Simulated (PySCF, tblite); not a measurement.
# C3H9BrSSi2: geometry, infrared bands and NMR shifts

What infrared bands and NMR shifts should C3H9BrSSi2 (`[SiH3]S[Si@H](Br)C1CC1`) show?

Programs: tblite 0.8.0 and PySCF 2.14.0, with density-fitted response routines of our own. Each step states its level of theory. These are calculated values for one molecule in the gas phase, unless marked as measured. Atoms count from 0, in the outputs and in this text.

## 1. The starting structure

16 atoms, charge 0, multiplicity 1; geometry from: force field or distance geometry start.

Bonds of the start (Å): Si0–S1 2.14, S1–Si2 2.11, Si2–Br3 2.21, Si2–C4 1.89, C4–C5 1.52, C5–C6 1.51, C6–C4 1.51, Si0–H7 1.48, Si0–H8 1.48, Si0–H9 1.48, Si2–H10 1.49, C4–H11 1.08, C5–H12 1.07, C5–H13 1.08, C6–H14 1.08, C6–H15 1.09.

## 2. Optimising the geometry with GFN2-xTB

The job: settings as JSON, then the geometry in Å.

```
{"job": {"kind": "relax", "xc": "GFN2-xTB", "basis": "xTB"}, "charge": 0, "multiplicity": 1}
Si     3.341800    -0.287000     0.047300
S      1.548800    -1.112800     0.864100
Si     0.304800     0.484300     0.260800
Br     0.430200     2.157600     1.699500
C     -1.471500    -0.147900     0.272500
C     -1.999700    -0.893400    -0.937000
C     -2.494600     0.496800    -0.638600
H      4.471200    -1.192100     0.342400
H      3.604700     1.039500     0.652600
H      3.170200    -0.157700    -1.416600
H      0.656000     0.961600    -1.102100
H     -1.804100    -0.483800     1.243500
H     -1.376800    -1.024900    -1.802700
H     -2.664800    -1.725500    -0.758900
H     -2.212700     1.298600    -1.312300
H     -3.510900     0.595600    -0.244800
```

Launch:

```
$ OMP_NUM_THREADS=1 python probes_run.py task.json out
```

This one command runs all jobs of the session in turn.

Log:

```text
step      E/eV     max force
  0    -595.14455    1.251
  1    -595.20263    0.595
  2    -595.22809    0.390
  3    -595.23628    0.354
  4    -595.24762    0.242
  5    -595.25543    0.254
  6    -595.26194    0.195
  7    -595.26597    0.186
  8    -595.26866    0.109
  9    -595.27048    0.120
 10    -595.27215    0.127
 11    -595.27381    0.133
 12    -595.27557    0.130
 13    -595.27742    0.089
 14    -595.27912    0.094
 15    -595.28051    0.087
 16    -595.28168    0.085
 17    -595.28274    0.080
 18    -595.28368    0.092
 19    -595.28443    0.083
 20    -595.28500    0.085
 21    -595.28565    0.076
 22    -595.28657    0.105
 23    -595.28766    0.100
 24    -595.28853    0.085
 25    -595.28900    0.055
 26    -595.28926    0.047
 27    -595.28958    0.068
 28    -595.29003    0.074
 29    -595.29053    0.055
 30    -595.29097    0.048
 31    -595.29130    0.046
 32    -595.29161    0.053
 33    -595.29192    0.053
 34    -595.29221    0.040
 35    -595.29251    0.055
 36    -595.29288    0.067
 37    -595.29342    0.067
 38    -595.29415    0.067
 39    -595.29494    0.069
 40    -595.29559    0.064
 41    -595.29610    0.057
 42    -595.29659    0.058
 43    -595.29712    0.059
 44    -595.29764    0.074
 45    -595.29821    0.070
 46    -595.29888    0.064
 47    -595.29957    0.067
 48    -595.30005    0.040
 49    -595.30027    0.030
 50    -595.30044    0.033
 51    -595.30071    0.041
 52    -595.30116    0.061
 53    -595.30174    0.073
 54    -595.30220    0.055
 55    -595.30250    0.040
 56    -595.30278    0.037
 57    -595.30315    0.047
 58    -595.30362    0.053
 59    -595.30408    0.050
 60    -595.30448    0.063
 61    -595.30490    0.066
 62    -595.30549    0.064
 63    -595.30618    0.075
 64    -595.30654    0.080
 65    -595.30711    0.054
 66    -595.30748    0.043
 67    -595.30806    0.055
 68    -595.30858    0.062
 69    -595.30917    0.048
 70    -595.30950    0.033
 71    -595.30972    0.033
 72    -595.30994    0.040
 73    -595.31023    0.045
 74    -595.31053    0.045
 75    -595.31078    0.038
 76    -595.31098    0.035
 77    -595.31117    0.029
 78    -595.31137    0.033
 79    -595.31156    0.033
 80    -595.31174    0.031
 81    -595.31192    0.033
 82    -595.31209    0.045
 83    -595.31231    0.054
 84    -595.31259    0.049
 85    -595.31290    0.054
 86    -595.31316    0.057
 87    -595.31338    0.043
 88    -595.31362    0.035
 89    -595.31390    0.035
 90    -595.31422    0.042
 91    -595.31458    0.055
 92    -595.31497    0.054
 93    -595.31540    0.058
 94    -595.31583    0.050
 95    -595.31622    0.044
 96    -595.31656    0.043
 97    -595.31686    0.041
 98    -595.31708    0.037
 99    -595.31725    0.028
100    -595.31739    0.024
101    -595.31753    0.031
102    -595.31771    0.042
103    -595.31787    0.035
104    -595.31799    0.021
105    -595.31806    0.017
106    -595.31813    0.018
107    -595.31820    0.026
108    -595.31831    0.028
109    -595.31844    0.029
110    -595.31856    0.022
111    -595.31864    0.016
112    -595.31868    0.014
113    -595.31873    0.015
114    -595.31878    0.017
115    -595.31888    0.025
116    -595.31904    0.029
117    -595.31924    0.027
118    -595.31941    0.027
119    -595.31955    0.028
120    -595.31965    0.025
121    -595.31975    0.028
122    -595.31986    0.030
123    -595.31999    0.026
124    -595.32011    0.027
125    -595.32023    0.031
126    -595.32036    0.026
127    -595.32049    0.027
128    -595.32055    0.035
129    -595.32065    0.021
130    -595.32070    0.015
131    -595.32075    0.016
132    -595.32081    0.020
133    -595.32090    0.021
134    -595.32098    0.020
135    -595.32105    0.019
136    -595.32112    0.027
137    -595.32119    0.029
138    -595.32127    0.025
139    -595.32133    0.016
140    -595.32137    0.017
141    -595.32139    0.014
142    -595.32142    0.011
143    -595.32144    0.011
```

Hardware: 1 thread of Arm Neoverse N1, shared host.

Step by step: (not every step is listed)

```tsv
step	energy from step 0 (eV)	largest force (eV/Å)
0	0.0000	1.2512
1	-0.0581	0.5948
2	-0.0835	0.3900
3	-0.0917	0.3545
4	-0.1031	0.2420
5	-0.1109	0.2540
6	-0.1174	0.1949
7	-0.1214	0.1855
8	-0.1241	0.1091
21	-0.1411	0.0758
34	-0.1477	0.0396
47	-0.1550	0.0667
60	-0.1599	0.0628
73	-0.1657	0.0454
86	-0.1686	0.0565
99	-0.1727	0.0280
112	-0.1741	0.0145
125	-0.1757	0.0311
138	-0.1767	0.0247
139	-0.1768	0.0160
140	-0.1768	0.0168
141	-0.1768	0.0143
142	-0.1769	0.0114
143	-0.1769	0.0106
```

Distances of close pairs at the start and the end, largest changes first:

```tsv
bond	before (Å)	after (Å)	change (Å)
Si2–H10	1.486	1.455	-0.031
S1–Si2	2.112	2.142	+0.030
Si0–H8	1.482	1.454	-0.028
Si0–H7	1.477	1.451	-0.026
Si0–H9	1.480	1.458	-0.021
Si2–Br3	2.210	2.231	+0.021
Si2–C4	1.885	1.866	-0.020
Si0–S1	2.136	2.155	+0.018
```

The next job starts from the end point, and lists it.

## 3. Harmonic vibrations with GFN2-xTB

The job: settings as JSON, then the geometry in Å.

```
{"job": {"kind": "ir", "xc": "GFN2-xTB", "basis": "xTB"}, "charge": 0, "multiplicity": 1}
Si     3.594783    -0.181289     0.324338
S      1.674064    -1.144588     0.486126
Si     0.289895     0.332487    -0.214631
Br     0.623809     2.283324     0.814995
C     -1.439016    -0.259209     0.161353
C     -2.271256    -0.835699    -0.950754
C     -2.605251     0.506208    -0.397531
H      4.498258    -1.301891     0.504417
H      3.666781     0.829746     1.366471
H      3.659675     0.410548    -1.007082
H      0.537413     0.645173    -1.613770
H     -1.585163    -0.704763     1.138669
H     -1.840116    -0.891446    -1.939221
H     -2.920822    -1.665700    -0.717837
H     -2.403435     1.377869    -1.002720
H     -3.487219     0.608173     0.216724
```

Log:

```text
mode    cm-1     km/mol
  1      -6.9      0.14
  2      26.5      4.07
  3      69.5      2.07
  4      85.6      2.41
  5      98.2      2.59
  6     130.3      7.04
  7     153.7     13.25
  8     244.9      1.95
  9     273.0      4.48
 10     408.4     26.84
 11     494.1     89.64
 12     509.6     39.00
 13     539.5     60.22
 14     579.0    124.54
 15     636.5    235.35
 16     676.6    227.25
 17     707.0     85.70
 18     745.3    120.51
 19     769.0    271.60
 20     779.3    382.53
 21     805.9      3.81
 22     844.1     20.20
 23     960.2      0.93
 24    1001.1     50.25
 25    1028.4      9.79
 26    1073.4      1.89
 27    1076.3      0.22
 28    1096.1      0.24
 29    1152.8      0.28
 30    1236.5      0.28
 31    1349.4     24.99
 32    1451.2      0.23
 33    1492.2      3.35
 34    2303.2     73.81
 35    2319.7    317.31
 36    2352.1    157.35
 37    2381.8    247.35
 38    3031.4     22.20
 39    3082.3     11.68
 40    3085.8     14.21
 41    3090.9     16.95
 42    3104.9     48.05
```

Hardware: 1 thread of Arm Neoverse N1, shared host.

The strongest bands and the atoms that carry them (share of the mass-weighted mode):

```tsv
cm⁻¹	km/mol	atoms
579	124.5	H7 36 %, H9 21 %, S1 16 %, Si2 10 %
636	235.3	H10 88 %
677	227.2	H10 92 %
769	271.6	H8 36 %, H9 35 %, H7 24 %
779	382.5	H9 41 %, H8 39 %, H7 12 %
2320	317.3	H10 84 %, H9 12 %
2352	157.3	H8 96 %
2382	247.3	H7 96 %
```

## 4. NMR shieldings: PBE0/pcSseg-1

Same as in step 3 but for these lines:

```diff
@@ -1,2 +1,2 @@
-{"job": {"kind": "ir", "xc": "GFN2-xTB", "basis": "xTB"}, "charge": 0, "multiplicity": 1}
+{"job": {"kind": "nmr", "xc": "PBE0", "basis": "pcSseg-1"}, "charge": 0, "multiplicity": 1}
 Si     3.594783    -0.181289     0.324338
```

With the program's defaults for keys left out, this is: GIAO PBE0/pcSseg-1 NMR shielding, non-relativistic, gas phase.

Log:

```text
coarse grid: 64264 points
cycle   1  E = -3669.9354371970  dE = -4.998e-01  |g| = 7.712e-01  |ddm| = 3.780e+00
cycle   2  E = -3669.9272288579  dE =  8.208e-03  |g| = 5.427e-01  |ddm| = 9.624e-01
cycle   3  E = -3669.9794184712  dE = -5.219e-02  |g| = 1.667e-01  |ddm| = 7.191e-01
cycle   4  E = -3669.9867309865  dE = -7.313e-03  |g| = 2.288e-02  |ddm| = 2.072e-01
cycle   5  E = -3669.9868110428  dE = -8.006e-05  |g| = 4.537e-03  |ddm| = 2.268e-02
cycle   6  E = -3669.9868152837  dE = -4.241e-06  |g| = 1.393e-03  |ddm| = 5.582e-03
final grid: 130648 points
cycle   7  E = -3669.9868221541  dE =  1.880e-07  |g| = 1.706e-03  |ddm| = 3.939e-03
cycle   8  E = -3669.9868217316  dE =  4.224e-07  |g| = 2.147e-03  |ddm| = 4.358e-03
cycle   9  E = -3669.9868229154  dE = -1.184e-06  |g| = 1.100e-04  |ddm| = 2.379e-03
cycle  10  E = -3669.9868229190  dE = -3.630e-09  |g| = 2.550e-05  |ddm| = 1.756e-04
cycle  11  E = -3669.9868229191  dE = -9.368e-11  |g| = 1.672e-06  |ddm| = 2.254e-05
converged SCF energy = -3669.9868229191

GIAO shielding tensors (ppm)
atom      isotropic    diamagn.    paramagn.     s11        s22        s33       span
  0 Si     407.582     879.381    -471.799    374.292    404.579    443.875     69.583
  1 S      756.209    1061.387    -305.178    674.461    733.867    860.300    185.838
  2 Si     318.652     879.315    -560.663    260.432    322.840    372.684    112.251
  3 Br    2555.826    3127.207    -571.380   2393.173   2478.094   2796.212    403.040
  4 C      180.822     251.864     -71.042    149.073    172.441    220.954     71.881
  5 C      180.306     252.651     -72.345    154.670    177.155    209.092     54.422
  6 C      182.327     253.965     -71.638    154.247    179.323    213.412     59.165
  7 H       27.066      28.367      -1.301     22.822     24.537     33.839     11.017
  8 H       26.877      28.847      -1.970     21.983     26.697     31.950      9.967
  9 H       27.099      28.617      -1.518     23.313     25.255     32.729      9.417
 10 H       26.356      30.419      -4.062     23.555     24.092     31.422      7.866
 11 H       31.271      32.190      -0.920     24.286     29.143     40.382     16.096
 12 H       31.148      31.257      -0.109     25.100     28.930     39.413     14.313
 13 H       30.831      30.022       0.809     25.001     25.847     41.644     16.643
 14 H       31.236      31.226       0.009     25.241     29.278     39.188     13.946
 15 H       30.831      30.108       0.723     25.158     25.858     41.477     16.320
```

It took 91 s on 1 thread of Arm Neoverse N1, shared host; peak memory 0.93 GiB.

Shifts follow as δ = σ(reference) − σ, with reference shieldings (ppm) from runs at the same level and on the same kind of geometry: 1H TMS 31.72, 13C TMS 186.9, 29Si TMS 349.2, 33S CS2 504, 79Br HBr 2622. The references are single molecules in the gas phase. Atoms listed in one row are averaged.

```tsv
atoms	environment	σ (ppm)	δ (ppm)	δ scaled to CDCl3
C5	three-membered-ring carbon	180.3	6.6	4.5
C4	three-membered-ring carbon	180.8	6.1	4.0
C6	three-membered-ring carbon	182.3	4.6	2.6
H10	hydrogen on a silicon bonded to C, Br, S	26.36	5.36	–
H7, H8, H9	hydrogen on a silicon bonded to S	27.01	4.70	–
H13	hydrogen on a three-membered-ring carbon	30.83	0.89	0.94
H15	hydrogen on a three-membered-ring carbon	30.83	0.89	0.94
H12	hydrogen on a three-membered-ring carbon	31.15	0.57	0.64
H14	hydrogen on a three-membered-ring carbon	31.24	0.48	0.56
H11	hydrogen on a three-membered-ring carbon	31.27	0.45	0.53
Si2	silicon bonded to C, Br, S, H	318.7	30.5	–
Si0	silicon bonded to S, 3 H	407.6	-58.4	–
S1	sulfur bonded to 2 Si	756	-252	–
Br3	bromine bonded to Si	2556	66	–
```

The scaled column applies a straight-line fit of computed shieldings to shifts measured in CDCl3, with any fitted terms for Cl, Br or S neighbours (root-mean-square error 0.16 ppm for H, 1.9 ppm for C).

Charges from the same density, by scheme (e):

```tsv
atoms	Mulliken	IAO	Hirshfeld	ESP fit
Si0	0.47	0.56	0.30	0.40
S1	-0.53	-0.43	-0.18	-0.29
Si2	0.84	0.79	0.32	-0.06
Br3	-0.37	-0.28	-0.11	-0.11
C4	-0.54	-0.43	-0.14	0.01
C5	-0.20	-0.28	-0.08	-0.18
C6	-0.20	-0.28	-0.08	-0.49
```

Mayer bond orders: Si0–S1 0.90, S1–Si2 1.02, Si2–Br3 0.90, Si2–C4 0.90, C4–C5 0.94, C5–C6 0.97, C6–C4 0.95.

Ring of atoms C4, C5, C6: NICS(0) -44.5, NICS(1) -8.5, NICS(1)zz -22.8 ppm (means of both faces).

In rings of three or four atoms NICS is ruled by the nearby σ bonds, so it says little on aromaticity.

The fields below are evaluated on a grid from the run's orbitals.

Frontier orbitals at PBE0/pcSseg-1, with the share of their density that lies nearest to each atom:

```tsv
orbital	energy (eV)	lies on
HOMO	-7.46	S1 76 %
LUMO	-0.12	Si0 18 %; S1 16 %; H7, H8, H9 about 13 % each
```

ELF in a plane through or near 6 of the atoms.

Values, 10 rows by 14 columns:
```
0.00 0.00 0.00 0.00 0.00 0.00 0.00 0.00 0.00 0.00 0.00 0.00 0.00 0.00
0.00 0.00 0.00 0.00 0.00 0.00 0.00 0.00 0.00 0.00 0.00 0.00 0.00 0.00
0.00 0.00 0.18 0.03 0.05 0.51 0.27 0.00 0.01 0.09 0.27 0.00 0.00 0.00
0.00 0.11 1.00 0.88 0.24 0.91 0.66 0.01 0.23 0.80 0.99 0.05 0.00 0.00
0.00 0.11 0.98 0.20 0.63 0.53 0.78 0.46 0.79 0.30 0.48 0.01 0.00 0.00
0.00 0.00 0.23 0.24 0.16 0.33 0.23 0.15 0.58 0.40 0.66 0.06 0.00 0.00
0.00 0.00 0.47 0.96 0.13 0.35 0.84 0.45 0.09 0.61 0.68 0.17 0.00 0.00
0.00 0.00 0.02 0.12 0.05 0.86 0.55 0.82 0.04 0.04 0.02 0.00 0.00 0.00
0.00 0.00 0.00 0.00 0.04 0.63 0.79 0.72 0.08 0.00 0.00 0.00 0.00 0.00
0.00 0.00 0.00 0.00 0.00 0.05 0.16 0.08 0.00 0.00 0.00 0.00 0.00 0.00
```
The map spans 14.3 Å across and 10.1 Å up, centred on the molecule. Atoms in the plane (x, y in Å): Si0 (-3.6, 0.2), Si2 (-0.3, -0.3), Br3 (-0.8, -2.4), C5 (2.4, 0.9), C6 (2.6, -0.6), H13 (3.0, 1.6).

On the surface of density 0.002 e/bohr³ the electrostatic potential runs from -0.83 V near S1 to 1.31 V near H8.

## 5. What came out

| quantity | value |
| --- | --- |
| strongest single infrared mode (GFN2-xTB) | 779 cm⁻¹, 383 km/mol |
| zero-point energy (GFN2-xTB) | 67.5 kcal/mol |
| 13C shifts against TMS (PBE0/pcSseg-1) | 6.6, 6.1, 4.6 ppm |
| 1H shifts against TMS (PBE0/pcSseg-1, means over atoms taken as alike) | 5.36, 4.70, 0.89, 0.89, 0.57, 0.48, 0.45 ppm |
| 29Si shifts against TMS (PBE0/pcSseg-1) | 30.5, -58.4 ppm |
| 33S shifts against CS2 (PBE0/pcSseg-1) | -252 ppm |
| 79Br shifts against HBr (PBE0/pcSseg-1) | 66 ppm |
| surface potential, least and greatest | -0.83 V and 1.31 V |

What this shows: The optimisation took 143 steps and gained 0.177 eV; among the close pairs (by a distance rule), Si2–H10 changed most, from 1.486 to 1.455 Å. The lowest mode is slightly imaginary (7i cm⁻¹), a soft motion within the noise of the Hessian, so the minimum is not strictly shown. The strongest single mode, at 779 cm⁻¹, moves mainly H9 and H8. Unscaled tight-binding wavenumbers are off by several per cent, some by more. Its intensities can rank the bands wrongly. At PBE0/pcSseg-1: The largest span, 403 ppm, is at Br3, where the paramagnetic term is -571 ppm. Spin-orbit coupling is left out, which matters for shieldings and couplings at and beside the heavy atoms.
